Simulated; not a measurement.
# MoF: a trial structure relaxed, part 2 of 4

The task: take a trial cell of MoF to zero force and stress.

DFT PBE, scalar-relativistic, plane waves, PAW.

**3. Rough relaxation on the coarse mesh**

The input, input.yaml:

```yaml
crystal:
  lattice:
    - [0.0, 2.33800491, 2.33800491]
    - [2.33800491, 0.0, 2.33800491]
    - [2.33800491, 2.33800491, 0.0]
  atoms:
    - { symbol: Mo, position: [0.5, 0.5, 0.5], spin: 1.0 }
    - { symbol: F, position: [0.0, 0.0, 0.0] }
basis:
  ecutwfc: 420
kpoints:
  mp_grid: { grid: [6, 6, 6] }
hamiltonian:
  xc: pbe
scf:
  occupations: { method: gaussian, width: 0.1 }
  lower_state_search: "off"
output:
  forces: true
  stress: true
  eigenvalues: true
  populations: true
magnetization:
  spin_polarized: true
relax:
  adjacent_minimum: "off"
  f_tol: 0.04
  max_steps: 70
  cell: { stress_tol: 0.4 }
```

On the command line:

```bash
> dft run input.yaml --threads 1 --pin off --max-ram 2560MiB --backend cpu --events-out ev --progress --plain --runs-dir out
```

The program printed:

```text
Warning: RAYON_NUM_THREADS=1 ignored (pool sized by the plan → 1); use --threads N
Engine: dft, x86_64-unknown-linux-gnu
Pseudopotentials: kind: paw
Pseudopotential: Mo, paw, valence charge 14, recommended cutoff 420 eV (normal), Mo.paw
Pseudopotential: F, paw, valence charge 7, recommended cutoff 420 eV (normal), F.paw
Functional definition: PBE
  parameter kappa = 0.804
  parameter beta = 0.06672455060314922
  exchange = pbe_x(kappa = kappa, mu = beta*pi^2/3)
  correlation = pbe_c(beta = beta)
Crystal: 2 atoms, lattice volume = 25.560 Å³
Basis set: ecut = 420 eV, 531 PW (Γ), exchange–correlation on 48×48×48 points (8 copies of the dense FFT grid, shifted against one another)
Bands: 15, of which v1, the nominal top of the filled ones, is band 11 counted from 1 (10 counted from 0)
Symmetry: 48 space group operations
Space group: Fm-3m (ITA 225), of the structure as read, at distance tolerance 2.9e-5 Å
Magnetic group: BNS 225.116 (UNI 1618), of the structure as read, at distance tolerance 2.9e-5 Å
k-points: 16 of 216
Non-local potential: Mo, projectors of the file, l = 0: 3, l = 1: 2, l = 2: 2, l = 3: 1
Non-local potential: F, projectors of the file, l = 0: 2, l = 1: 2, l = 2: 1
PAW form: soft (Blöchl's): semilocal exchange-correlation on the pseudo side does not see the compensation charge
PAW one-centre angular grid: Mo, 590 points (default); XC on 64 Gauss nodes
PAW one-centre angular grid: F, 110 points (default); XC on 64 Gauss nodes
Initial density: superposition of atomic densities (chi_scale 0.1, normalization cell, long waves kept (reshape's long-wave potential 0.00 eV rms))
Starting moments: Σ|m| = 1 μB on 1 of 2 sites
Initial wavefunctions: pseudopotential atomic-orbital guess
Functional: x = pbe(κ = 0.804, μ = 0.2195149727645171), c = pbe(β = 0.06672455060314922)
SCF iter   1: F=—  HF=-5762.487906 eV  |F-HF|=—  |Δ(HF+E_count)|=         —  Δρ=1.24e-1 (↑1.12e-1 ↓1.24e-1)  dr2=1.23e1  dr2_m=6.22e-2  M=1.310 μB ∫|m|=1.310 μB  β_m=1.00  ethr=3.10e-3  ⟨swp⟩=5.1  Hψ=2369  notcnv=0
preconditioner: auto → none  [metal: Δε(μ)=0.031 eV  Ē_g=10.375 eV  σ=0.100 eV  W_gap=0.17  n_scr=8 (ndim 8)  ℏωp=26.5 eV  f_vac=0.000  D(μ)=5.32/eV (n_scr^D=112)  sad-step TF]
SCF iter   2: F=—  HF=-5760.443154 eV  |F-HF|=—  |Δ(HF+E_count)|=    2.04e0  Δρ=2.79e-2 (↑2.79e-2 ↓2.65e-2)  dr2=6.56e-1  dr2_m=1.04e-2  M=1.431 μB ∫|m|=1.431 μB  β_m=1.00  ethr=3.10e-3  ⟨swp⟩=2.0  Hψ=1085  notcnv=0  defer=4
SCF iter   3: F=—  HF=-5760.378576 eV  |F-HF|=—  |Δ(HF+E_count)|=   6.46e-2  Δρ=1.55e-2 (↑1.49e-2 ↓1.55e-2)  dr2=1.13e-1  dr2_m=1.46e-3  M=1.476 μB ∫|m|=1.476 μB  β_m=1.00  ethr=3.10e-3  ⟨swp⟩=1.9  Hψ=817  notcnv=0  defer=8
SCF iter   4: F=—  HF=-5760.403944 eV  |F-HF|=—  |Δ(HF+E_count)|=   2.54e-2  Δρ=5.35e-3 (↑5.35e-3 ↓5.15e-3)  dr2=2.72e-2  dr2_m=4.73e-4  M=1.503 μB ∫|m|=1.503 μB  β_m=0.30  ethr=5.37e-4  ⟨swp⟩=2.4  Hψ=767  notcnv=0  defer=8
Mixer restart at iter 4: flushing history
spin-set hold released at iteration 4 (site moments contracting): the magnetisation degrees of freedom join the quasi-Newton model from the next iteration; the mixer history was flushed
SCF iter   5: F=—  HF=-5760.398211 eV  |F-HF|=—  |Δ(HF+E_count)|=   5.73e-3  Δρ=3.62e-3 (↑3.62e-3 ↓2.89e-3)  dr2=2.23e-3  dr2_m=1.11e-3  M=1.547 μB ∫|m|=1.547 μB  β_m=0.29  ethr=1.29e-4  ⟨swp⟩=2.2  Hψ=818  notcnv=0  defer=8
SCF iter   6: F=—  HF=-5760.398069 eV  |F-HF|=—  |Δ(HF+E_count)|=   1.42e-4  Δρ=2.45e-3 (↑2.45e-3 ↓2.03e-3)  dr2=4.72e-4  dr2_m=8.08e-4  M=1.554 μB ∫|m|=1.554 μB  β_m=0.39  ethr=1.06e-5  ⟨swp⟩=2.2  Hψ=617  notcnv=0  defer=8
SCF iter   7: F=—  HF=-5760.398856 eV  |F-HF|=—  |Δ(HF+E_count)|=   7.87e-4  Δρ=1.75e-3 (↑1.75e-3 ↓1.67e-3)  dr2=1.15e-4  dr2_m=5.95e-4  M=1.601 μB ∫|m|=1.602 μB  β_m=0.65  ethr=2.25e-6  ⟨swp⟩=2.8  Hψ=830  notcnv=0  defer=8
SCF iter   8: F=—  HF=-5760.400224 eV  |F-HF|=—  |Δ(HF+E_count)|=   1.37e-3  Δρ=1.77e-3 (↑1.77e-3 ↓1.12e-3)  dr2=2.89e-4  dr2_m=4.58e-4  M=1.693 μB ∫|m|=1.693 μB  β_m=0.20  ethr=5.49e-7  ⟨swp⟩=2.0  Hψ=819  notcnv=0  defer=8
SCF iter   9: F=—  HF=-5760.400841 eV  |F-HF|=—  |Δ(HF+E_count)|=   6.17e-4  Δρ=8.90e-4 (↑8.44e-4 ↓8.90e-4)  dr2=5.59e-6  dr2_m=1.74e-4  M=1.748 μB ∫|m|=1.749 μB  β_m=0.66  ethr=5.49e-7  ⟨swp⟩=2.1  Hψ=822  notcnv=0  defer=8
SCF iter  10: F=—  HF=-5760.401287 eV  |F-HF|=—  |Δ(HF+E_count)|=   4.46e-4  Δρ=8.88e-4 (↑8.88e-4 ↓6.63e-4)  dr2=5.62e-5  dr2_m=9.86e-5  M=1.873 μB ∫|m|=1.873 μB  β_m=0.83  ethr=2.66e-8  ⟨swp⟩=3.2  Hψ=1083  notcnv=0  defer=8
SCF iter  11: F=—  HF=-5760.401409 eV  |F-HF|=—  |Δ(HF+E_count)|=   1.22e-4  Δρ=3.13e-4 (↑2.94e-4 ↓3.13e-4)  dr2=2.01e-6  dr2_m=2.07e-5  M=1.822 μB ∫|m|=1.822 μB  β_m=0.85  ethr=2.66e-8  ⟨swp⟩=2.5  Hψ=856  notcnv=0  defer=8
SCF iter  12: F=—  HF=-5760.401415 eV  |F-HF|=—  |Δ(HF+E_count)|=   6.23e-6  Δρ=3.12e-4 (↑2.58e-4 ↓3.12e-4)  dr2=1.38e-6  dr2_m=1.82e-5  M=1.821 μB ∫|m|=1.822 μB  β_m=0.92  ethr=9.56e-9  ⟨swp⟩=2.0  Hψ=821  notcnv=0  defer=8
SCF iter  13: F=—  HF=-5760.401452 eV  |F-HF|=—  |Δ(HF+E_count)|=   3.65e-5  Δρ=1.04e-4 (↑7.97e-5 ↓1.04e-4)  dr2=2.05e-7  dr2_m=1.88e-6  M=1.835 μB ∫|m|=1.836 μB  β_m=0.96  ethr=6.56e-9  ⟨swp⟩=2.2  Hψ=840  notcnv=0  defer=8
iter 14 did not close the SCF: its close was put off for a magnetic moment that had not settled (scf_convergence_deferred on its scf_iter line)
SCF iter  14: F=-5760.401456 eV  HF=-5760.401456 eV  |F-HF|=2.58e-8  |Δ(HF+E_count)|=   3.85e-6  Δρ=1.68e-5 (↑1.24e-5 ↓1.68e-5)  dr2=7.36e-9  dr2_m=4.63e-8  M=1.841 μB ∫|m|=1.841 μB  β_m=0.98  ethr=4.76e-10  ⟨swp⟩=6.6  Hψ=2340  notcnv=0
SCF iter  15: F=-5760.401456 eV  HF=-5760.401456 eV  |F-HF|=1.61e-10  |Δ(HF+E_count)|=   8.50e-8  Δρ=9.81e-7 (↑5.13e-7 ↓9.81e-7)  dr2=3.38e-10  dr2_m=4.91e-11  M=1.841 μB ∫|m|=1.842 μB  ethr=3.50e-11  ⟨swp⟩=1.7  Hψ=1499  notcnv=0
SCF 1 converged in 15 iterations: F = -5760.401456 eV  dr2 = 3.38e-10
relax step   1: F+E_penalty+E_count = -5760.40145591 eV  Δ(F+E_penalty+E_count) = +0.000e0 eV  max|allowed force component| = 1.588e-28 eV/Å  Δτ_max = 0.0000 Å  P = +9.309 GPa  Ω = 25.560 Å³  (15 SCF iters, dr2 threshold 1.00e-7 eV, accepted)
Crystal: 2 atoms, lattice volume = 27.480 Å³
Basis set: ecut = 420 eV, 537 PW (Γ), exchange–correlation on 48×48×48 points (8 copies of the dense FFT grid, shifted against one another)
Initial density: handed on by an earlier stage of this run
Starting moments: Σ|m| = 1 μB on 1 of 2 sites; this step starts from the density that it was given
Initial wavefunctions: those handed on with the density
iter 1 solved again at ethr=1.45e-4 eV; its pass at ethr=3.10e-3 eV (dr2=3.05e-2 eV) is discarded
SCF iter   1: F=—  HF=-5760.447490 eV  |F-HF|=—  |Δ(HF+E_count)|=         —  Δρ=6.54e-3 (↑3.41e-3 ↓6.54e-3)  dr2=3.03e-2  dr2_m=1.61e-3  M=1.919 μB ∫|m|=1.919 μB  β_m=0.30  ethr=1.45e-4  ⟨swp⟩=1.0  Hψ=3165  notcnv=0
preconditioner: auto → none  [metal: Δε(μ)=0.045 eV  Ē_g=8.230 eV  σ=0.100 eV  W_gap=0.25  n_scr=8 (ndim 8)  ℏωp=23.5 eV  f_vac=0.000  D(μ)=2.99/eV (n_scr^D=50)]
SCF iter   2: F=—  HF=-5760.441904 eV  |F-HF|=—  |Δ(HF+E_count)|=   5.59e-3  Δρ=5.11e-3 (↑5.11e-3 ↓3.69e-3)  dr2=5.04e-3  dr2_m=2.41e-3  M=1.961 μB ∫|m|=1.961 μB  β_m=0.29  ethr=1.44e-4  ⟨swp⟩=2.1  Hψ=756  notcnv=0
SCF iter   3: F=—  HF=-5760.441500 eV  |F-HF|=—  |Δ(HF+E_count)|=   4.04e-4  Δρ=2.82e-3 (↑2.82e-3 ↓2.71e-3)  dr2=1.21e-3  dr2_m=1.40e-3  M=1.959 μB ∫|m|=1.959 μB  β_m=0.37  ethr=2.40e-5  ⟨swp⟩=1.2  Hψ=714  notcnv=0
SCF iter   4: F=—  HF=-5760.442004 eV  |F-HF|=—  |Δ(HF+E_count)|=   5.04e-4  Δρ=1.68e-3 (↑1.68e-3 ↓1.53e-3)  dr2=1.56e-4  dr2_m=5.76e-4  M=1.985 μB ∫|m|=1.986 μB  β_m=0.52  ethr=5.78e-6  ⟨swp⟩=1.5  Hψ=519  notcnv=0
SCF iter   5: F=—  HF=-5760.442763 eV  |F-HF|=—  |Δ(HF+E_count)|=   7.59e-4  Δρ=9.83e-4 (↑9.83e-4 ↓8.56e-4)  dr2=4.57e-5  dr2_m=1.97e-4  M=2.043 μB ∫|m|=2.044 μB  β_m=0.47  ethr=7.45e-7  ⟨swp⟩=2.0  Hψ=813  notcnv=0
SCF iter   6: F=—  HF=-5760.443335 eV  |F-HF|=—  |Δ(HF+E_count)|=   5.72e-4  Δρ=5.37e-4 (↑4.74e-4 ↓5.37e-4)  dr2=1.36e-5  dr2_m=6.05e-5  M=2.106 μB ∫|m|=2.107 μB  β_m=0.70  ethr=2.18e-7  ⟨swp⟩=2.2  Hψ=848  notcnv=0
SCF iter   7: F=—  HF=-5760.443767 eV  |F-HF|=—  |Δ(HF+E_count)|=   4.32e-4  Δρ=4.23e-4 (↑1.94e-4 ↓4.23e-4)  dr2=2.64e-5  dr2_m=2.22e-5  M=2.213 μB ∫|m|=2.213 μB  β_m=0.85  ethr=6.48e-8  ⟨swp⟩=3.4  Hψ=1121  notcnv=0
SCF iter   8: F=—  HF=-5760.443788 eV  |F-HF|=—  |Δ(HF+E_count)|=   2.08e-5  Δρ=1.95e-4 (↑1.95e-4 ↓1.42e-4)  dr2=6.64e-6  dr2_m=6.18e-6  M=2.195 μB ∫|m|=2.196 μB  β_m=0.92  ethr=6.48e-8  ⟨swp⟩=2.0  Hψ=822  notcnv=0
SCF iter   9: F=—  HF=-5760.443788 eV  |F-HF|=—  |Δ(HF+E_count)|=   3.27e-7  Δρ=2.10e-4 (↑1.70e-4 ↓2.10e-4)  dr2=7.52e-7  dr2_m=8.89e-6  M=2.224 μB ∫|m|=2.224 μB  β_m=0.88  ethr=3.16e-8  ⟨swp⟩=2.2  Hψ=830  notcnv=0
iter 10 did not close the SCF: its close was put off for a magnetic moment that had not settled (scf_convergence_deferred on its scf_iter line)
SCF iter  10: F=-5760.443806 eV  HF=-5760.443806 eV  |F-HF|=2.45e-8  |Δ(HF+E_count)|=   1.81e-5  Δρ=1.14e-5 (↑1.14e-5 ↓1.00e-5)  dr2=2.19e-8  dr2_m=2.38e-8  M=2.210 μB ∫|m|=2.210 μB  β_m=0.91  ethr=9.52e-10  ⟨swp⟩=7.1  Hψ=2346  notcnv=0
iter 11 did not close the SCF: its close was put off for a magnetic moment that had not settled (scf_convergence_deferred on its scf_iter line)
SCF iter  11: F=-5760.443806 eV  HF=-5760.443806 eV  |F-HF|=5.28e-9  |Δ(HF+E_count)|=   3.51e-8  Δρ=6.68e-6 (↑6.68e-6 ↓5.07e-6)  dr2=2.51e-9  dr2_m=7.81e-9  M=2.210 μB ∫|m|=2.210 μB  β_m=0.95  ethr=1.04e-10  ⟨swp⟩=1.5  Hψ=1448  notcnv=0
SCF iter  12: F=-5760.443806 eV  HF=-5760.443806 eV  |F-HF|=2.59e-10  |Δ(HF+E_count)|=   1.95e-8  Δρ=1.41e-6 (↑1.41e-6 ↓1.20e-6)  dr2=7.78e-11  dr2_m=4.01e-10  M=2.210 μB ∫|m|=2.211 μB  ethr=1.20e-11  ⟨swp⟩=1.0  Hψ=1412  notcnv=0
SCF 2 converged in 12 iterations: F = -5760.443806 eV  dr2 = 7.78e-11
relax step   2: F+E_penalty+E_count = -5760.44380603 eV  Δ(F+E_penalty+E_count) = -4.235e-2 eV  max|allowed force component| = 2.202e-29 eV/Å  Δτ_max = 0.0000 Å  P = -0.171 GPa  Ω = 27.480 Å³  energy of the carried Pulay correction = -5.094e-3 eV  (12 SCF iters, dr2 threshold 2.00e-7 eV, accepted)
Initial wavefunctions: pseudopotential atomic-orbital guess (no wavefunctions were taken with the density)
iter 1 solved again at ethr=2.34e-7 eV; its pass at ethr=3.10e-3 eV (dr2=4.91e-5 eV) is discarded
SCF iter   1: F=—  HF=-5760.451711 eV  |F-HF|=—  |Δ(HF+E_count)|=         —  Δρ=4.28e-4 (↑4.28e-4 ↓3.98e-4)  dr2=2.86e-5  dr2_m=1.66e-7  M=2.210 μB ∫|m|=2.211 μB  β_m=0.30  ethr=2.34e-7  ⟨swp⟩=2.9  Hψ=3522  notcnv=0
preconditioner: auto → none  [metal: Δε(μ)=0.016 eV  Ē_g=8.189 eV  σ=0.100 eV  W_gap=0.09  n_scr=8 (ndim 8)  ℏωp=23.5 eV  f_vac=0.000  D(μ)=3.41/eV (n_scr^D=58)]
SCF iter   2: F=—  HF=-5760.451742 eV  |F-HF|=—  |Δ(HF+E_count)|=   3.17e-5  Δρ=2.54e-4 (↑2.54e-4 ↓2.29e-4)  dr2=1.07e-5  dr2_m=2.19e-7  M=2.211 μB ∫|m|=2.211 μB  β_m=0.39  ethr=1.36e-7  ⟨swp⟩=2.0  Hψ=608  notcnv=0
SCF iter   3: F=—  HF=-5760.451763 eV  |F-HF|=—  |Δ(HF+E_count)|=   2.06e-5  Δρ=1.58e-4 (↑1.58e-4 ↓1.44e-4)  dr2=3.42e-6  dr2_m=5.53e-8  M=2.210 μB ∫|m|=2.211 μB  β_m=0.49  ethr=5.09e-8  ⟨swp⟩=1.7  Hψ=601  notcnv=0
SCF iter   4: F=—  HF=-5760.451774 eV  |F-HF|=—  |Δ(HF+E_count)|=   1.08e-5  Δρ=2.64e-5 (↑2.64e-5 ↓2.20e-5)  dr2=1.54e-7  dr2_m=1.26e-8  M=2.211 μB ∫|m|=2.211 μB  β_m=0.47  ethr=1.63e-8  ⟨swp⟩=2.1  Hψ=687  notcnv=0
SCF iter   5: F=—  HF=-5760.451777 eV  |F-HF|=—  |Δ(HF+E_count)|=   2.78e-6  Δρ=7.14e-6 (↑7.09e-6 ↓7.14e-6)  dr2=1.38e-8  dr2_m=1.57e-9  M=2.211 μB ∫|m|=2.211 μB  β_m=0.71  ethr=7.32e-10  ⟨swp⟩=2.7  Hψ=808  notcnv=0
SCF iter   6: F=-5760.451776 eV  HF=-5760.451776 eV  |F-HF|=2.32e-10  |Δ(HF+E_count)|=   3.89e-7  Δρ=2.37e-6 (↑2.37e-6 ↓1.44e-6)  dr2=5.72e-10  dr2_m=7.98e-10  M=2.211 μB ∫|m|=2.211 μB  ethr=6.10e-12  ⟨swp⟩=2.7  Hψ=1804  notcnv=0
SCF 3 converged in 6 iterations: F = -5760.451776 eV  dr2 = 5.72e-10
relax step   3: F+E_penalty+E_count = -5760.45177616 eV  Δ(F+E_penalty+E_count) = -7.970e-3 eV  max|allowed force component| = 1.193e-29 eV/Å  Δτ_max = 0.0000 Å  P = +0.418 GPa  Ω = 27.480 Å³  stress off target by 4.18e-1 GPa  SCF on the basis re-selected at this cell (its energy is not comparable with the rows above)  (6 SCF iters)
[... 15 lines left out ...]
relax step   4: F+E_penalty+E_count = -5760.45165158 eV  Δ(F+E_penalty+E_count) = +1.246e-4 eV  max|allowed force component| = 1.611e-29 eV/Å  Δτ_max = 0.0000 Å  P = +0.056 GPa  Ω = 27.571 Å³  energy of the carried Pulay correction = -2.599e-4 eV  (8 SCF iters, dr2 threshold 2.00e-7 eV, accepted)
iter 1 solved again at ethr=2.36e-8 eV; its pass at ethr=3.10e-3 eV (dr2=4.95e-6 eV) is discarded
SCF iter   1: F=—  HF=-5760.451840 eV  |F-HF|=—  |Δ(HF+E_count)|=         —  Δρ=1.20e-5 (↑1.20e-5 ↓1.06e-5)  dr2=2.01e-8  dr2_m=4.85e-10  M=2.223 μB ∫|m|=2.223 μB  β_m=0.30  ethr=2.36e-8  ⟨swp⟩=3.1  Hψ=3709  notcnv=0
preconditioner: auto → none  [metal: Δε(μ)=0.021 eV  Ē_g=8.167 eV  σ=0.100 eV  W_gap=0.12  n_scr=8 (ndim 8)  ℏωp=23.5 eV  f_vac=0.000  D(μ)=3.32/eV (n_scr^D=58)]
SCF iter   2: F=—  HF=-5760.451840 eV  |F-HF|=—  |Δ(HF+E_count)|=   1.56e-7  Δρ=7.26e-6 (↑7.26e-6 ↓6.36e-6)  dr2=7.56e-9  dr2_m=4.21e-10  M=2.223 μB ∫|m|=2.223 μB  β_m=0.44  ethr=9.58e-11  ⟨swp⟩=2.3  Hψ=735  notcnv=0
SCF iter   3: F=—  HF=-5760.451840 eV  |F-HF|=—  |Δ(HF+E_count)|=   6.95e-9  Δρ=3.98e-6 (↑3.98e-6 ↓3.40e-6)  dr2=5.30e-9  dr2_m=6.46e-11  M=2.223 μB ∫|m|=2.223 μB  β_m=0.40  ethr=3.60e-11  ⟨swp⟩=2.2  Hψ=650  notcnv=0
SCF iter   4: F=-5760.451840 eV  HF=-5760.451840 eV  |F-HF|=1.39e-10  |Δ(HF+E_count)|=  4.48e-10  Δρ=9.46e-7 (↑9.41e-7 ↓9.46e-7)  dr2=2.26e-10  dr2_m=6.08e-11  M=2.223 μB ∫|m|=2.223 μB  ethr=6.10e-12  ⟨swp⟩=2.3  Hψ=1621  notcnv=0
SCF 5 converged in 4 iterations: F = -5760.451840 eV  dr2 = 2.26e-10
relax step   5: F+E_penalty+E_count = -5760.45183986 eV  Δ(F+E_penalty+E_count) = -1.883e-4 eV  max|allowed force component| = 1.943e-29 eV/Å  Δτ_max = 0.0000 Å  P = +0.061 GPa  Ω = 27.571 Å³  stress off target by 6.10e-2 GPa  SCF on the basis re-selected at this cell (its energy is not comparable with the rows above)  (4 SCF iters)
basis re-selected at this cell: Δ(F+E_penalty+E_count) = -1.883e-4 eV, ΔP = +0.005 GPa vs the last step (what re-selecting the basis moved, of the pressure what is left beyond the Pulay correction that the steps carried, after the strain that the cell walked since its last selection, with what the two solves' SCF thresholds leave and, on support functions, any second-order correction that the steps lacked; it is no measure of the basis error at this ecutwfc). This SCF's stress stands 6.10e-2 GPa from its target on what of the cell is left free (relax.cell.stress_tol is 4.00e-1 GPa) and its largest allowed force component is 1.94e-29 eV/Å (relax.f_tol is 4.00e-2 eV/Å): within both
SCF converged after 4 iterations
Magnetization: 2.2230 μB (11.6115 up, 9.3885 down)
Absolute magnetization: 2.2233 μB (∫|ρ↑−ρ↓|, with the PAW one-centre terms)
Spin contamination: 0.0077 ħ² per cell (⟨S²⟩ above its minimum at these occupations)
Per-site moments (μB) at R_I (Å): [(1.4976558129224515, 0.9890849075493878), (0.10212098912030744, 0.9890849075493878)]
Free energy (F): -5760.451840 eV
Harris-Foulkes:  -5760.451840 eV  (|F-HF|=1.39e-10)
Internal energy: -5760.435221 eV  (E = F + TS)
E sigma→0 (E₀):  -5760.443530 eV
Entropy (-TS):   -0.016619 eV (-8.309 meV/atom)
Fermi energy:    14.495784 eV
--- Per-component energies (eV) ---
  E_band       = -137.199694
  E_kinetic    = 646.369005
  E_local      = -1448.687307  (includes V_loc(G=0)·N_el)
  E_nonlocal   = 220.563936
  E_hartree    = 491.462407
  E_xc         = -260.292196
  E_vxc        = -327.282770  (∫ρ·V_xc dr)
  E_paw        = -3402.728990  (= ΣΔE_a)
  E_vpaw       = -211.089509  (= ΣTr[D̂ρ^β])
  E_aug_tail   = 0.002092  (compensation charges beyond the density's cutoff)
  E_ewald      = -2007.124167
  E_smearing   = -0.016619  (= −TS)
  E_closure    = 0.000000  (closes the sum)
  Σ components = -5760.451840   (vs F -5760.451840, Δ=0.00e0)
--- Forces (eV/Å), atoms counted from 1 ---
  atom   1  Mo     0.00000000    -0.00000000    -0.00000000
  atom   2  F     -0.00000000     0.00000000     0.00000000
  max |Σ_I F_I| component: 3.69e-29 eV/Å
--- Stress (GPa, compression-positive) ---
        0.061005      -0.000000      -0.000000
       -0.000000       0.061005      -0.000000
       -0.000000      -0.000000       0.061005
  P = ⅓ Tr σ = 0.0610 GPa (0.610 kbar)
--- Band table (eV; the first three rows and the last of 32) ---
  k-point 0 ↑: bands = ["-47.4587", "-21.5066", "-21.5066", "-21.5066", "-11.8645", "7.0894", "7.0894", "7.0894", "11.4082", "12.5239", "12.5239", "12.5239", "13.5925", "13.5925", "24.5779"]
  k-point 1 ↑: bands = ["-47.4529", "-21.5769", "-21.5135", "-21.5135", "-11.7796", "6.4314", "6.7931", "6.7931", "12.5034", "12.5826", "12.8754", "12.8754", "14.1043", "14.1043", "25.1173"]
  k-point 2 ↑: bands = ["-47.4414", "-21.7140", "-21.5274", "-21.5274", "-11.6130", "5.4723", "6.2882", "6.2882", "12.8309", "13.6406", "13.6406", "14.8548", "15.1504", "15.1504", "22.8619"]
  k-point 15 ↓: bands = ["-46.1740", "-20.3036", "-20.2383", "-20.2200", "-11.5267", "6.3728", "6.4769", "6.6861", "12.9531", "15.0827", "15.0839", "16.6173", "16.6555", "21.0917", "21.4019"]
--- Relaxed structure (3 steps of the walk, 3 accepted, 2 SCFs on fresh bases) ---
  F+E_penalty+E_count = -5760.45183986 eV   max|allowed force component| = 1.943e-29 eV/Å   (the final SCF, on the basis selected at the relaxed cell)
  cell:  # Å, volume = 27.5714 Å³
    - [7.4838276733154e-35, 2.397781594059122, 2.397781594059122]
    - [2.397781594059122, -1.878918437130249e-34, 2.397781594059122]
    - [2.397781594059122, 2.397781594059122, -3.6622986486437035e-35]
  atoms:
    - { symbol: Mo, position: [0.5, 0.5, 0.5] }
    - { symbol: F, position: [2.0319149783801015e-33, -1.5925820100817133e-33, -1.7024152521563117e-33] }
--- Löwdin populations: 2 sites ---
  site symbol       q [e]    m [muB]
     0     Mo     13.4945     2.1267
     1      F      7.4405     0.0849
  spilling = 0.003094 (of n_electrons = 21.000000)
```

It took 14 s on 1 thread of Intel Xeon at 2.50GHz (Skylake/Cascade Lake), shared host; peak memory 0.31 GiB.

The steps of the relaxation:

```csv
step,E - E(step 1) (eV/cell),largest force component (eV/Å),pressure (GPa),volume (Å³)
1,0.0000,0.0000,9.31,25.56
2,-0.0424,0.0000,-0.17,27.48
3,-0.0503,0.0000,0.42,27.48
4,-0.0502,0.0000,0.06,27.57
5,-0.0504,0.0000,0.06,27.57
```

Step 1 is the start. Steps 3, 5 each repeat the geometry before them on a plane-wave basis chosen anew, so the energy can jump there without any move.

Lengths and angles in the start's conventional setting:

|  | before | after | change |
| --- | --- | --- | --- |
| a (Å) | 4.676 | 4.796 | +2.6 % |
| b (Å) | 4.676 | 4.796 | +2.6 % |
| c (Å) | 4.676 | 4.796 | +2.6 % |
| volume (Å³/atom) | 12.78 | 13.79 | +7.9 % |
| shortest distance (Å) | 2.338 | 2.398 | +2.6 % |
| space group (0.01 Å) | Fm-3m | Fm-3m | same |

Forces and stress were held to the start's 48 operations: a distortion of lower symmetry was not tested.

Site by site:

| atom | moment in the atom's sphere (μB) | Löwdin electrons |
| --- | --- | --- |
| Mo1 | 1.50 | 13.49 |
| F2 | 0.10 | 7.44 |

(Continued in part 3 of 4.)
